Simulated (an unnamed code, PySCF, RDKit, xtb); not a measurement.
# Solving C2H5AlZn, step by step, part 2 of 2

Task: start from the formula C2H5AlZn, draw up candidate structures, narrow them down in stages, and characterise the one that lies lowest at 298.15 K.

xtb, the unnamed code and PySCF; isolated molecules.

**12. c322ar at CCSD(T)/def2-SVP**

input.yaml reads:

```yaml
crystal:
  periodic: [false, false, false]
  atoms:
    - {symbol: C, position_ang: [1.364208, 1.777289, 2.231211]}
    - {symbol: C, position_ang: [1.854355, 0.892721, -1.199806]}
    - {symbol: Al, position_ang: [1.948714, 2.051900, 0.364614]}
    - {symbol: Zn, position_ang: [3.850701, 1.373642, -0.897151]}
    - {symbol: H, position_ang: [2.065364, 1.114666, 2.756962]}
    - {symbol: H, position_ang: [0.371438, 1.308271, 2.263230]}
    - {symbol: H, position_ang: [1.314534, 2.712823, 2.800124]}
    - {symbol: H, position_ang: [1.137371, 0.064035, -1.266628]}
    - {symbol: H, position_ang: [1.858804, 1.432171, -2.163238]}
basis:
  gaussian:
    orbitals: def2-SVP
correlation:
  method: ccsd_t
  frozen_orbitals: {C: 1, H: 0, Al: 5, Zn: 5}
```

Launch:

```bash
$ dft run input.yaml --threads 1 --pin off --max-ram 2610MiB --events-out events.jsonl --progress --plain --runs-dir runs
```

The program printed, shortened:

```text
Warning: RAYON_NUM_THREADS=1 ignored (pool sized by the plan → 1); use --threads N
Functional definition: HF
  name "HF"
[...]
1011 factors; integrals over basis functions are off by at most 1.3e-3 eV
[...]
mean field -57086.46102358 eV, -2097.8887480235 hartree, gradient 1.6e-6 eV, S^2 0.000000; 0 other end points of the search recorded, 0 dependent functions left out; unrestricted orbitals would lower it
12 core orbitals not correlated, not the lowest: weight in the atoms' cores, before any rotation towards them, 1.000 or more for the frozen orbitals, at most 0.000 for the correlated occupied ones
reference -57086.46102358 eV, -2097.8887480235 hartree; 18, 18 occupied and 72, 72 virtual orbitals, 1011 factors
second order -19.78900408 eV of doubles, -0.00000000 eV of singles
cycle   1  -19.28258414 eV  change    5.1e-1 eV  update   1.3e-1
[...]
cycle  13  -20.09417456 eV  change    1.2e-5 eV  update   1.8e-5
perturbative correction -0.77980006 eV, -0.0286571236 hartree
Total energy: -57107.33499820 eV, -2098.6558524418 hartree
```

Wall time 23 s (1 thread of Arm Neoverse V1, shared host).

For c799a, c322ar the log finds that unrestricted Hartree-Fock orbitals lie lower, a sign to watch the closed-shell reference there.

**13. The ranking**

Energies in kcal/mol from c799a; G adds the thermal terms to the CCSD(T)/def2-SVP + MP2/def2-TZVPP - MP2/def2-SVP energy.

```csv
label,SMILES,spin,B3LYP/6-31G*,HF/def2-SVP,MP2/def2-SVP,CCSD(T)/def2-SVP + MP2/def2-TZVPP - MP2/def2-SVP,G,share at equilibrium,T1
c799a,[CH2][CH][AlH2][Zn] ‡,singlet,0.0,0.0,0.0,0.0,0.0,100.0 %,0.010
c346,[H]1[AlH2][C][CH][ZnH]1 ‡,singlet,13.0,18.4,8.7,17.9,13.9,< 0.1 %,0.013
c322ar,[CH3][Al]1[CH2][Zn]1,singlet,10.0,32.7,16.7,16.3,19.4,< 0.1 %,0.017
```

‡ marks the bonded skeleton alone, with all bonds drawn single: no Lewis structure was assigned that passes a check against the bond lengths.

Lowest found: c799a, `[CH2][CH][AlH2][Zn]` ‡, a singlet of point group C1. Bond lengths: C1–C2 1.345 Å, C2–Al3 1.963 Å, Al3–Zn4 2.606 Å, Al3–H5 1.599 Å, Al3–H6 1.598 Å, C1–H7 1.091 Å, C1–H8 1.092 Å, C2–H9 1.094 Å. Some angles: C1–C2–Al3 121.8°, C2–Al3–Zn4 96.2°, C1–C2–H9 116.3°, Al3–C2–H9 121.8°, C2–C1–H7 121.8°, C2–C1–H8 123.2°, C2–Al3–H5 116.9°, C2–Al3–H6 120.4°, Zn4–Al3–H5 95.1°, Zn4–Al3–H6 94.3°.

```xyz
9

C     0.7589    2.3935   -0.2959
C     1.9760    2.1306    0.2128
Al    2.2488    0.7573    1.5889
Zn    3.0902   -1.1021   -0.0316
H     0.9564   -0.0503    2.0716
H     3.5787    0.7555    2.4757
H    -0.1239    1.8268    0.0023
H     0.5747    3.1842   -1.0261
H     2.7981    2.7542   -0.1506
```

‡ marks the bonded skeleton alone, with all bonds drawn single: no Lewis structure was assigned that passes a check against the bond lengths.

**14. Density, orbitals and dipole (PBE0/def2-TZVPD)**

input.yaml reads:

```yaml
crystal:
  periodic: [false, false, false]
  atoms:
    - {symbol: C, position_ang: [0.758873, 2.393478, -0.295921]}
    - {symbol: C, position_ang: [1.975961, 2.130588, 0.212812]}
    - {symbol: Al, position_ang: [2.248798, 0.757295, 1.588936]}
    - {symbol: Zn, position_ang: [3.090179, -1.102126, -0.031611]}
    - {symbol: H, position_ang: [0.956422, -0.050306, 2.071609]}
    - {symbol: H, position_ang: [3.578680, 0.755479, 2.475653]}
    - {symbol: H, position_ang: [-0.123858, 1.826820, 0.002264]}
    - {symbol: H, position_ang: [0.574662, 3.184159, -1.026125]}
    - {symbol: H, position_ang: [2.798092, 2.754226, -0.150570]}
basis:
  gaussian:
    orbitals: def2-TZVPD
total_charge: 0
hamiltonian:
  xc: {name: PBE0}
output: {forces: true, orbitals: {seedname: orbitals}}
```

Launch:

```bash
$ dft run input.yaml --threads 1 --pin off --max-ram 2610MiB --events-out events.jsonl --progress --plain --runs-dir runs
```

The program printed, shortened:

```text
Warning: RAYON_NUM_THREADS=1 ignored (pool sized by the plan → 1); use --threads N
Functional definition: PBE0
  name "PBE0"
[...]
1434 factors; their error is unknown
[...]
mean field -57159.39596834 eV, -2100.5690578065 hartree, gradient 4.7e-5 eV, S^2 0.000000; 0 other end points of the search recorded, 0 dependent functions left out
[...]
reference -57159.39601061 eV, -2100.5690593596 hartree; 30, 30 occupied and 183, 183 virtual orbitals, 1434 factors
[...]
Atom 4 at     0.956422    -0.050306     2.071609 Å, force     0.022888    -0.020562    -0.023406 eV/Å
Atom 5 at     3.578680     0.755479     2.475653 Å, force    -0.004419    -0.025599    -0.032003 eV/Å
Atom 6 at    -0.123858     1.826820     0.002264 Å, force     0.076007     0.020127     0.000646 eV/Å
Atom 7 at     0.574662     3.184159    -1.026125 Å, force     0.057955    -0.062799     0.065604 eV/Å
Atom 8 at     2.798092     2.754226    -0.150570 Å, force    -0.073457    -0.047975     0.021278 eV/Å
Dipole moment:     0.151573    -0.291434    -0.432072 e Å
```

It took 17 s on 1 thread of Arm Neoverse V1, shared host; peak memory 0.56 GiB.

**15. Frequencies after a tight-binding relaxation (GFN2-xTB)**

start.xyz reads:

```xyz
9
c799a
C      0.758873     2.393478    -0.295921
C      1.975961     2.130588     0.212812
Al     2.248798     0.757295     1.588936
Zn     3.090179    -1.102126    -0.031611
H      0.956422    -0.050306     2.071609
H      3.578680     0.755479     2.475653
H     -0.123858     1.826820     0.002264
H      0.574662     3.184159    -1.026125
H      2.798092     2.754226    -0.150570
```

Launch:

```bash
$ xtb start.xyz --gfn 2 --ohess tight
```

The program printed, shortened:

```text
[...]
         ::                     SUMMARY                     ::
         :::::::::::::::::::::::::::::::::::::::::::::::::::::
         :: total energy              -8.406413982274 Eh    ::
         :: gradient norm              0.000133821472 Eh/a0 ::
         :: HOMO-LUMO gap              3.871920910680 eV    ::
         ::.................................................::
         :: SCC energy                -8.527785632729 Eh    ::
         :: -> isotropic ES            0.040251210045 Eh    ::
         :: -> anisotropic ES          0.005248592116 Eh    ::
         :: -> anisotropic XC          0.004091849507 Eh    ::
         :: -> dispersion             -0.005891825784 Eh    ::
         :: repulsion energy           0.121371650454 Eh    ::
         :: add. restraining           0.000000000000 Eh    ::
         :: total charge               0.000000000000 e     ::
         :::::::::::::::::::::::::::::::::::::::::::::::::::::
[...]
          | TOTAL ENERGY               -8.406413982275 Eh   |
          | TOTAL ENTHALPY             -8.346050789311 Eh   |
          | TOTAL FREE ENERGY          -8.387215583415 Eh   |
          | GRADIENT NORM               0.000133830551 Eh/α |
[...]
```

**16. Electronic excitations (TD-PBE0/def2-SVPD)**

An in-house driver calls PySCF's response routines at TD-PBE0/def2-SVPD; it has no typed input.

The program printed:

```text
coarse grid: 36512 points
cycle   1  E = -2100.1002437183  dE = -3.473e-01  |g| = 4.251e-01  |ddm| = 3.664e+00
cycle   2  E = -2100.0669031537  dE =  3.334e-02  |g| = 5.893e-01  |ddm| = 1.886e+00
cycle   3  E = -2100.1505135359  dE = -8.361e-02  |g| = 4.076e-02  |ddm| = 9.174e-01
cycle   4  E = -2100.1507380296  dE = -2.245e-04  |g| = 3.515e-02  |ddm| = 1.049e-01
cycle   5  E = -2100.1510637359  dE = -3.257e-04  |g| = 6.987e-03  |ddm| = 4.477e-02
cycle   6  E = -2100.1510780566  dE = -1.432e-05  |g| = 1.796e-03  |ddm| = 1.073e-02
cycle   7  E = -2100.1510786910  dE = -6.344e-07  |g| = 3.384e-04  |ddm| = 3.998e-03
final grid: 74208 points
cycle   8  E = -2100.1510996327  dE = -8.980e-08  |g| = 4.226e-04  |ddm| = 4.320e-03
cycle   9  E = -2100.1510996097  dE =  2.305e-08  |g| = 5.393e-04  |ddm| = 1.226e-03
cycle  10  E = -2100.1510996749  dE = -6.524e-08  |g| = 4.227e-05  |ddm| = 6.796e-04
cycle  11  E = -2100.1510996753  dE = -3.770e-10  |g| = 1.651e-05  |ddm| = 6.623e-05
converged SCF energy = -2100.1510996753

Static polarisability (au): isotropic 102.084, principal 80.865 94.816 130.572

Singlet excitations
state   eV       nm        f      main configurations
  1   4.4126    281.0   0.40536   H->L 0.88
  2   4.5017    275.4   0.03597   H-1->L 0.94
  3   4.7323    262.0   0.01892   H-2->L 0.83, H-3->L 0.15
  4   5.1890    238.9   0.20309   H->L+1 0.52, H-3->L 0.35
  5   5.3037    233.8   0.19107   H->L+1 0.43, H-3->L 0.42
  6   5.3814    230.4   0.20852   H->L+2 0.93
  7   5.6880    218.0   0.01757   H-1->L+1 0.90
  8   5.9328    209.0   0.02716   H-1->L+2 0.86

Triplet excitations (Tamm-Dancoff, eV): 2.8185 3.8002 4.0253
```

The roots found:

```csv
excited state,energy (eV),strength
1,4.413,0.4054
2,4.502,0.0360
3,4.732,0.0189
4,5.189,0.2031
5,5.304,0.1911
6,5.381,0.2085
7,5.688,0.0176
8,5.933,0.0272
```

**17. NMR shieldings (GIAO PBE0/pcSseg-1)**

An in-house driver calls PySCF's response routines at GIAO PBE0/pcSseg-1; it has no typed input.

The program printed:

```text
coarse grid: 36512 points
cycle   1  E = -2100.2360246410  dE = -3.526e-01  |g| = 8.597e-01  |ddm| = 2.634e+00
cycle   2  E = -2100.1248795907  dE =  1.111e-01  |g| = 1.452e+00  |ddm| = 1.492e+00
cycle   3  E = -2100.3190225359  dE = -1.941e-01  |g| = 7.514e-02  |ddm| = 7.552e-01
cycle   4  E = -2100.3196663739  dE = -6.438e-04  |g| = 4.415e-02  |ddm| = 1.420e-01
cycle   5  E = -2100.3201959552  dE = -5.296e-04  |g| = 7.699e-03  |ddm| = 5.117e-02
cycle   6  E = -2100.3202056423  dE = -9.687e-06  |g| = 1.779e-03  |ddm| = 1.140e-02
final grid: 74208 points
cycle   7  E = -2100.3202167841  dE =  1.720e-07  |g| = 2.193e-03  |ddm| = 4.122e-03
cycle   8  E = -2100.3202158169  dE =  9.672e-07  |g| = 3.212e-03  |ddm| = 4.601e-03
cycle   9  E = -2100.3202178583  dE = -2.041e-06  |g| = 5.008e-04  |ddm| = 2.436e-03
cycle  10  E = -2100.3202179003  dE = -4.196e-08  |g| = 4.327e-05  |ddm| = 3.533e-04
cycle  11  E = -2100.3202179007  dE = -4.029e-10  |g| = 9.600e-06  |ddm| = 5.518e-05
converged SCF energy = -2100.3202179007

GIAO shielding tensors (ppm)
atom      isotropic    diamagn.    paramagn.     s11        s22        s33       span
  0 C       33.498     255.454    -221.956    -99.322     41.291    158.525    257.847
  1 C       29.645     257.505    -227.860    -99.303      7.708    180.530    279.833
  2 Al     394.796     795.607    -400.811    386.373    391.162    406.853     20.479
  3 Zn    2464.806    2522.413     -57.607   2442.289   2460.477   2491.652     49.363
  4 H       26.572      28.811      -2.239     23.980     25.430     30.306      6.326
  5 H       26.496      27.838      -1.342     23.637     25.141     30.708      7.071
  6 H       24.849      33.426      -8.577     21.007     24.628     28.911      7.904
  7 H       24.736      28.561      -3.825     21.321     24.381     28.505      7.184
  8 H       24.583      28.421      -3.837     20.519     25.736     27.496      6.977
```

Isotropic shieldings (absolute, not shifts):

```csv
atoms,shielding (ppm)
C1,33.5
C2,29.6
Al3,394.8
Zn4,2464.8
H5,26.57
H6,26.50
H7,24.85
H8,24.74
H9,24.58
```

**18. The cation at the same geometry (PBE0/def2-TZVPD)**

Changes to input.yaml since step 14:

```diff
@@ -15,5 +15,7 @@
     orbitals: def2-TZVPD
-total_charge: 0
+total_charge: 1
+magnetization:
+  spin_polarized: true
+  initial_magnetization: 1
 hamiltonian:
   xc: {name: PBE0}
-output: {forces: true, orbitals: {seedname: orbitals}}
```

Launch:

```bash
$ dft run input.yaml --threads 1 --pin off --max-ram 2610MiB --events-out events.jsonl --progress --plain --runs-dir runs
```

The program printed, shortened:

```text
Warning: RAYON_NUM_THREADS=1 ignored (pool sized by the plan → 1); use --threads N
[... 2 set-up lines as earlier in the session ...]
[...]
1434 factors; their error is unknown
[...]
mean field -57150.52545849 eV, -2100.2430725819 hartree, gradient 2.8e-5 eV, S^2 0.766497; 4 other end points of the search recorded, 0 dependent functions left out
reference -57150.52549709 eV, -2100.2430740005 hartree; 30, 29 occupied and 183, 184 virtual orbitals, 1434 factors
Total energy: -57150.52549709 eV, -2100.2430740005 hartree
```

Run time: 42 s. Hardware: 1 thread of Arm Neoverse V1, shared host; peak memory 0.69 GiB.

Difference from the parent: 8.87 eV.

**19. The anion at the same geometry (PBE0/def2-TZVPD)**

Changes to input.yaml since step 18:

```diff
@@ -15,3 +15,3 @@
     orbitals: def2-TZVPD
-total_charge: 1
+total_charge: -1
 magnetization:
@@ -21 +21,3 @@
   xc: {name: PBE0}
+scf:
+  lower_state_search: "off"
```

Launch:

```bash
$ dft run input.yaml --threads 1 --pin off --max-ram 2610MiB --events-out events.jsonl --progress --plain --runs-dir runs
```

The program printed, shortened:

```text
Warning: RAYON_NUM_THREADS=1 ignored (pool sized by the plan → 1); use --threads N
[... 2 set-up lines as earlier in the session ...]
[...]
1434 factors; their error is unknown
[...]
mean field -57160.11455137 eV, -2100.5954652456 hartree, gradient 5.5e-6 eV, S^2 0.758586; 0 other end points of the search recorded, 0 dependent functions left out
reference -57160.11459861 eV, -2100.5954669818 hartree; 31, 30 occupied and 182, 183 virtual orbitals, 1434 factors
Total energy: -57160.11459861 eV, -2100.5954669818 hartree
Checks for a lower state left out: stability, starts, cluster_reference, orbital_swaps, neighbouring_geometries, increment
```

It took 17 s on 1 thread of Arm Neoverse V1, shared host; peak memory 0.61 GiB.

Parent less the species with the added electron: 0.72 eV.

**20. The triplet at the same geometry (PBE0/def2-TZVPD)**

Changes to input.yaml since step 19:

```diff
@@ -15,9 +15,6 @@
     orbitals: def2-TZVPD
-total_charge: -1
 magnetization:
   spin_polarized: true
-  initial_magnetization: 1
+  initial_magnetization: 2
 hamiltonian:
-  xc: {name: PBE0}
-scf:
-  lower_state_search: "off"
+  xc: pbe0
```

Launch:

```bash
$ dft run input.yaml --threads 1 --pin off --max-ram 2610MiB --events-out events.jsonl --progress --plain --runs-dir runs
```

The program printed, shortened:

```text
Warning: RAYON_NUM_THREADS=1 ignored (pool sized by the plan → 1); use --threads N
[... 2 set-up lines as earlier in the session ...]
[...]
1434 factors; their error is unknown
[...]
mean field -57156.45407676 eV, -2100.4609452849 hartree, gradient 5.6e-5 eV, S^2 2.010224; 2 other end points of the search recorded, 0 dependent functions left out
reference -57156.45412519 eV, -2100.4609470645 hartree; 31, 29 occupied and 182, 184 virtual orbitals, 1434 factors
Total energy: -57156.45412519 eV, -2100.4609470645 hartree
```

It took 30 s on 1 thread of Arm Neoverse V1, shared host; peak memory 0.7 GiB.

It lies 2.94 eV above the singlet.

**21. Summary of results**

This closing draws on all 2 parts.

| quantity | value |
| --- | --- |
| lowest structure found | [CH2][CH][AlH2][Zn] ‡, singlet, C1 |
| next finalist | [H]1[AlH2][C][CH][ZnH]1 ‡, singlet, 13.9 kcal/mol higher in G |
| share at equilibrium, among the finalists | 100.0 % |
| funnel | 112 starts, 64 minima at GFN2-xTB, 7 screening runs, 2 rescued, 5 relaxed, 3 ranked |
| harmonic wavenumbers, lowest and highest (B3LYP/6-31G*) | 41 and 3185 cm⁻¹ |
| rotational constants, same geometry | 0.2178, 0.05281, 0.04551 cm⁻¹ |
| dipole moment (PBE0/def2-TZVPD) | 2.61 D |
| HOMO energy (PBE0/def2-TZVPD) | -7.08 eV |
| LUMO energy (PBE0/def2-TZVPD) | -2.15 eV |
| HOMO–LUMO gap (PBE0/def2-TZVPD) | 4.93 eV |
| lowest excitation (TD-PBE0/def2-SVPD) | 4.41 eV (f = 0.405) |
| lowest triplet excitation, same level, Tamm-Dancoff | 2.82 eV |
| vertical ionisation energy | 8.87 eV |
| vertical electron affinity | 0.72 eV |
| vertical triplet less singlet | +2.94 eV |

`[CH2][CH][AlH2][Zn]` ‡ comes out lowest. The margin of 13.9 kcal/mol over the next finalist is beyond the usual error of the last level; it says nothing of structures that weren't ranked. B3LYP/6-31G*, HF/def2-SVP and MP2/def2-SVP already put its bonding pattern lowest among the structures in one piece. 2 minima inside the window were never screened. The search is not exhaustive (a finite list of starts, one conformer a finalist), so a lower isomer can't be ruled out. Patterns outside the rules of the enumeration were met only by chance. The lowest isomer need not be the one that is made and kept in a bottle, which depends on barriers.

‡ marks the bonded skeleton alone, with all bonds drawn single: no Lewis structure was assigned that passes a check against the bond lengths.
